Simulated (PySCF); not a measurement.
**C4H11FOSi: a tour of settings**

Aim: see how C4H11FOSi (`CO[SiH2]CCCF`) answers to the choice of functional, basis, grid and SCF options.

Computed with PySCF 2.14.0, with density-fitted response routines of our own, on a single molecule in the gas phase. Atoms are numbered from 0 throughout.

### 1 The starting structure

18 atoms, charge 0, multiplicity 1; geometry from: GFN2-xTB.

Bonds of the start (Å): C0–O1 1.39, O1–Si2 1.62, Si2–C3 1.89, C3–C4 1.52, C4–C5 1.52, C5–F6 1.38, C0–H7 1.09, C0–H8 1.09, C0–H9 1.09, Si2–H10 1.47, Si2–H11 1.47, C3–H12 1.09, C3–H13 1.09, C4–H14 1.09, C4–H15 1.09, C5–H16 1.10, C5–H17 1.10.

### 2 NMR shieldings: PBE0/pcSseg-1

What the job is given:

```
{"job": {"kind": "nmr", "xc": "PBE0", "basis": "pcSseg-1"}, "charge": 0, "multiplicity": 1}
C      3.544718    -0.435600    -0.377640
O      2.227380     0.009764    -0.483477
Si     0.878637    -0.735839     0.017016
C     -0.477825     0.471043    -0.517471
C     -1.852456    -0.011538    -0.081358
C     -2.945242     0.938745    -0.547722
F     -4.177567     0.518696    -0.102548
H      3.696538    -1.334533    -0.979229
H      3.796859    -0.665942     0.659633
H      4.200466     0.356132    -0.741049
H      0.712871    -2.047579    -0.623283
H      0.896248    -0.940968     1.470713
H     -0.468846     0.590869    -1.601828
H     -0.294728     1.460699    -0.096882
H     -1.895268    -0.089053     1.006107
H     -2.049607    -1.004335    -0.488648
H     -3.005171     0.978361    -1.640577
H     -2.795766     1.947394    -0.148175
```

With the program's defaults for keys left out, this is: GIAO PBE0/pcSseg-1 NMR shielding, non-relativistic, gas phase.

Run with:

```
$ OMP_NUM_THREADS=1 python probes_run.py task.json out
```

The driver reads the jobs from task.json and runs them one after another.

Log:

```text
coarse grid: 14960 points
cycle   1  E = -622.9159270222  dE =  6.225e-01  |g| = 7.898e-01  |ddm| = 3.550e+00
cycle   2  E = -622.7807850215  dE =  1.351e-01  |g| = 1.181e+00  |ddm| = 1.639e+00
cycle   3  E = -623.0263437349  dE = -2.456e-01  |g| = 1.071e-01  |ddm| = 1.127e+00
cycle   4  E = -623.0281804225  dE = -1.837e-03  |g| = 4.804e-02  |ddm| = 1.122e-01
cycle   5  E = -623.0286229874  dE = -4.426e-04  |g| = 6.923e-03  |ddm| = 3.712e-02
cycle   6  E = -623.0286296318  dE = -6.644e-06  |g| = 3.071e-03  |ddm| = 5.745e-03
final grid: 138664 points
cycle   7  E = -623.0868376071  dE = -3.505e-05  |g| = 1.017e-02  |ddm| = 2.257e-02
cycle   8  E = -623.0868188752  dE =  1.873e-05  |g| = 1.448e-02  |ddm| = 1.571e-02
cycle   9  E = -623.0868568409  dE = -3.797e-05  |g| = 1.241e-03  |ddm| = 1.001e-02
cycle  10  E = -623.0868571607  dE = -3.198e-07  |g| = 1.877e-04  |ddm| = 1.225e-03
cycle  11  E = -623.0868571681  dE = -7.389e-09  |g| = 5.919e-05  |ddm| = 2.017e-04
cycle  12  E = -623.0868571688  dE = -6.953e-10  |g| = 1.862e-05  |ddm| = 6.020e-05
converged SCF energy = -623.0868571688

GIAO shielding tensors (ppm)
atom      isotropic    diamagn.    paramagn.     s11        s22        s33       span
  0 C      132.678     239.523    -106.845    105.532    106.860    185.642     80.111
  1 O      338.487     401.242     -62.755    297.365    358.754    359.342     61.977
  2 Si     362.835     882.278    -519.443    311.897    338.639    437.969    126.072
  3 C      177.070     256.502     -79.433    165.650    172.482    193.077     27.427
  4 C      161.668     248.367     -86.699    147.170    164.492    173.342     26.172
  5 C       96.906     243.090    -146.184     54.135     80.134    156.448    102.313
  6 F      409.571     466.190     -56.619    382.373    389.693    456.647     74.274
  7 H       27.983      27.007       0.976     23.828     25.655     34.466     10.638
  8 H       28.051      27.424       0.627     23.972     25.708     34.473     10.501
  9 H       27.717      26.857       0.860     23.310     25.485     34.356     11.047
 10 H       26.836      31.399      -4.563     23.536     25.943     31.028      7.491
 11 H       26.845      31.609      -4.763     23.547     25.977     31.012      7.465
 12 H       31.112      34.211      -3.099     26.237     30.637     36.462     10.225
 13 H       31.091      34.725      -3.634     26.180     30.553     36.539     10.359
 14 H       30.188      31.805      -1.617     25.488     30.055     35.021      9.533
 15 H       30.204      31.359      -1.155     25.504     30.143     34.964      9.460
 16 H       27.051      28.382      -1.331     22.605     28.989     29.560      6.956
 17 H       27.088      28.659      -1.571     22.541     29.055     29.666      7.125
```

It took 32 s on 1 thread of Arm Neoverse V1, shared host; peak memory 0.81 GiB.

Shifts follow as δ = σ(reference) − σ, with reference shieldings (ppm) from runs at the same level and on the same kind of geometry: ¹H TMS 31.72, ¹³C TMS 186.9, ²⁹Si TMS 349.2, ¹⁹F CFCl3 170.9, ¹⁷O H2O 336.1. The references are single molecules in the gas phase, so shifts against H2O, NH3, PH3, H3PO4 or CFCl3 are not on the usual liquid scales and can be off by tens of ppm. Atoms listed in one row are averaged.

```csv
atoms,environment,σ (ppm),δ (ppm),δ scaled to CDCl3
C5,sp3 CH2 bonded to F,96.9,90.0,85.9
C0,methyl carbon bonded to O,132.7,54.2,51.0
C4,sp3 CH2,161.7,25.3,22.7
C3,sp3 CH2 bonded to Si,177.1,9.9,7.7
"H10, H11","hydrogen on a silicon bonded to C, O",26.84,4.88,–
"H16, H17",hydrogen on an sp3 CH2 bonded to F,27.07,4.65,4.49
"H7, H8, H9",hydrogen on a methyl carbon bonded to O,27.92,3.80,3.69
"H14, H15",hydrogen on an sp3 CH2,30.20,1.52,1.54
"H12, H13",hydrogen on an sp3 CH2 bonded to Si,31.10,0.62,0.69
O1,"oxygen bonded to C, Si",338.5,-2.4,–
Si2,"silicon bonded to C, O, 2 H",362.8,-13.7,–
F6,fluorine on an sp3 carbon,409.6,-238.6,–
```

The scaled column applies a straight-line fit of computed shieldings to shifts measured in CDCl3; 19F shifts take a fit of their own (root-mean-square error 0.16 ppm for H, 1.9 ppm for C).

The run also stored atomic charges by several schemes (e):

```csv
atoms,Mulliken,IAO,Hirshfeld,ESP fit
C0,0.00,-0.20,-0.03,-0.19
O1,-0.64,-0.64,-0.23,-0.38
Si2,0.85,1.02,0.40,0.71
C3,-0.56,-0.55,-0.16,-0.45
C4,-0.32,-0.27,-0.08,0.23
C5,0.20,0.05,0.03,0.16
F6,-0.35,-0.33,-0.13,-0.29
```

Mayer bond orders: C0–O1 0.90, O1–Si2 0.99, Si2–C3 0.90, C3–C4 1.02, C4–C5 1.05, C5–F6 0.89.

The fields below are evaluated on a grid from the run's orbitals.

Frontier orbitals at PBE0/pcSseg-1, with the share of their density that lies nearest to each atom:

```csv
orbital,energy (eV),lies on
HOMO,-8.13,"O1 54 %; H10, H11 about 12 % each; H7, H8 about 8 % each"
LUMO,0.63,"Si2 17 %; H10, H11 about 16 % each; O1 8 %"
```

ELF in a plane through or near 8 of the atoms.

Ten even steps from '0' (0.00) to '9' (1.00):
```
0000000000000000000000000000
0000000000000000000000000000
0000000000000000000000000000
0000011000000000000000000000
0000698200000000000000000000
0001999402400011000010000000
0003999617730144200342000000
0001899658840356401564000000
0000262282753704635113231000
0000131276833943969417773000
0000145457611886828857783000
0000036414177274454537383000
0000012101132121555127861000
0000000000332100353005520000
0000000000233100111000100000
0000000000111000000000000000
0000000000000000000000000000
0000000000000000000000000000
0000000000000000000000000000
0000000000000000000000000000
```
The map spans 13.6 Å across and 8.2 Å up, centred on the molecule. Atoms in the plane (x, y in Å): C0 (-3.6, 0.3), O1 (-2.2, 0.5), Si2 (-1.0, -0.6), C3 (0.6, 0.4), C4 (1.8, -0.5), C5 (3.1, 0.4), F6 (4.2, -0.4), H9 (-4.0, 1.3).

On the surface of density 0.002 e/bohr³ the electrostatic potential runs from -1.18 V near F6 to 1.02 V near H11.

### 3 TDDFT and polarisability: PBE0/def2-SVPD

The job, as its differences from that of step 2:

```diff
@@ -1,2 +1,2 @@
-{"job": {"kind": "nmr", "xc": "PBE0", "basis": "pcSseg-1"}, "charge": 0, "multiplicity": 1}
+{"job": {"kind": "uv", "xc": "PBE0", "basis": "def2-SVPD", "nstates": 6, "ntriplets": 2}, "charge": 0, "multiplicity": 1}
 C      3.544718    -0.435600    -0.377640
```

Method: TDDFT PBE0/def2-SVPD, vertical, gas phase, core orbitals frozen in the response.

Log:

```text
coarse grid: 14960 points
cycle   1  E = -622.6255233676  dE =  5.651e-01  |g| = 7.344e-01  |ddm| = 5.228e+00
cycle   2  E = -622.4817498034  dE =  1.438e-01  |g| = 1.144e+00  |ddm| = 1.822e+00
cycle   3  E = -622.7283951747  dE = -2.466e-01  |g| = 1.020e-01  |ddm| = 1.072e+00
cycle   4  E = -622.7301194259  dE = -1.724e-03  |g| = 4.819e-02  |ddm| = 1.484e-01
cycle   5  E = -622.7306184888  dE = -4.991e-04  |g| = 6.920e-03  |ddm| = 5.579e-02
cycle   6  E = -622.7306250543  dE = -6.565e-06  |g| = 3.321e-03  |ddm| = 1.129e-02
cycle   7  E = -622.7306273252  dE = -2.271e-06  |g| = 3.364e-04  |ddm| = 3.560e-03
final grid: 138664 points
cycle   8  E = -622.8186898350  dE = -3.349e-05  |g| = 1.053e-02  |ddm| = 9.889e-02
cycle   9  E = -622.8186698708  dE =  1.996e-05  |g| = 1.467e-02  |ddm| = 2.481e-02
cycle  10  E = -622.8187137324  dE = -4.386e-05  |g| = 1.462e-03  |ddm| = 1.391e-02
cycle  11  E = -622.8187141898  dE = -4.574e-07  |g| = 1.774e-04  |ddm| = 1.677e-03
cycle  12  E = -622.8187141955  dE = -5.665e-09  |g| = 8.683e-05  |ddm| = 3.727e-04
cycle  13  E = -622.8187141969  dE = -1.379e-09  |g| = 2.680e-05  |ddm| = 1.153e-04
cycle  14  E = -622.8187141970  dE = -1.288e-10  |g| = 5.701e-06  |ddm| = 4.206e-05
converged SCF energy = -622.8187141970

Static polarisability (au): isotropic 80.647, principal 69.189 73.900 98.852

Singlet excitations
state   eV       nm        f      main configurations
  1   7.0572    175.7   0.00434   H->L 0.97
  2   7.4879    165.6   0.03323   H-1->L 0.92
  3   7.6292    162.5   0.01814   H->L+1 0.92
  4   7.8573    157.8   0.02659   H-1->L+1 0.97
  5   8.0696    153.6   0.02668   H->L+2 0.87
  6   8.1942    151.3   0.00814   H-2->L 0.87

Triplet excitations (Tamm-Dancoff, eV): 6.7521 7.1254
```

Wall time 54 s (1 thread of Arm Neoverse V1, shared host); peak memory 0.89 GiB.

Frontier orbitals and where they lie:

```
orbital     eV                        atoms
 HOMO−3  -9.39    F6 26 %, C5 21 %, C4 15 %
 HOMO−2  -9.13     O1 38 %, C0 14 %, H9 8 %
 HOMO−1  -8.43   C3 24 %, O1 17 %, Si2 16 %
   HOMO  -8.19   O1 50 %, Si2 14 %, C0 10 %
   LUMO   0.31  Si2 27 %, C0 15 %, H10 10 %
 LUMO+1   0.57    Si2 26 %, C3 12 %, C4 8 %
 LUMO+2   1.08    Si2 20 %, C0 8 %, H11 8 %
```

With each of the 6 states as a Gaussian band of 0.4 eV half-width at 1/e, the curve within the window shown has maxima at 160 nm (ε 3,200) L/(mol cm). Beyond the last state computed it falls off for lack of states. The curve at chosen wavelengths:

nm, ε (L/mol/cm) and a bar:
```
      146        632 ######
      148       1086 ##########
      150       1628 ###############
      152       2173 ####################
      153       2420 #######################
      155       2826 ##########################
      157       3093 #############################
      159       3215 ##############################
      161       3197 ##############################
      163       3042 ############################
      164       2916 ###########################
      166       2581 ########################
      168       2169 ####################
      170       1731 ################
      172       1317 ############
      174        961 #########
      175        811 #######
      177        566 #####
      179        387 ###
      181        261 ##
      183        173 #
      185        113 #
      186         90 #
      188         57 
      190         35 
      192         21
```

Leading natural transition orbitals of singlet state 2: the hole lies on O1 23 %; C3 23 %; Si2 11 %; the particle on H10, H11 about 17 % each; Si2 15 %; O1 9 %.

Leading natural transition orbitals of singlet state 1: the hole lies on O1 53 %; H10, H11 about 13 % each; H7, H8 about 7 % each; the particle on H10, H11 about 17 % each; Si2 14 %; H7, H8 about 11 % each.

Ground-state properties from the same run:

| property | computed |
| --- | --- |
| dipole moment (D) | 2.40 |
| polarisability (Å³) | 11.95 |
| HOMO–LUMO gap (eV) | 8.49 |
| −ε(HOMO) (eV) | 8.19 |

[end of part 1 of 2]
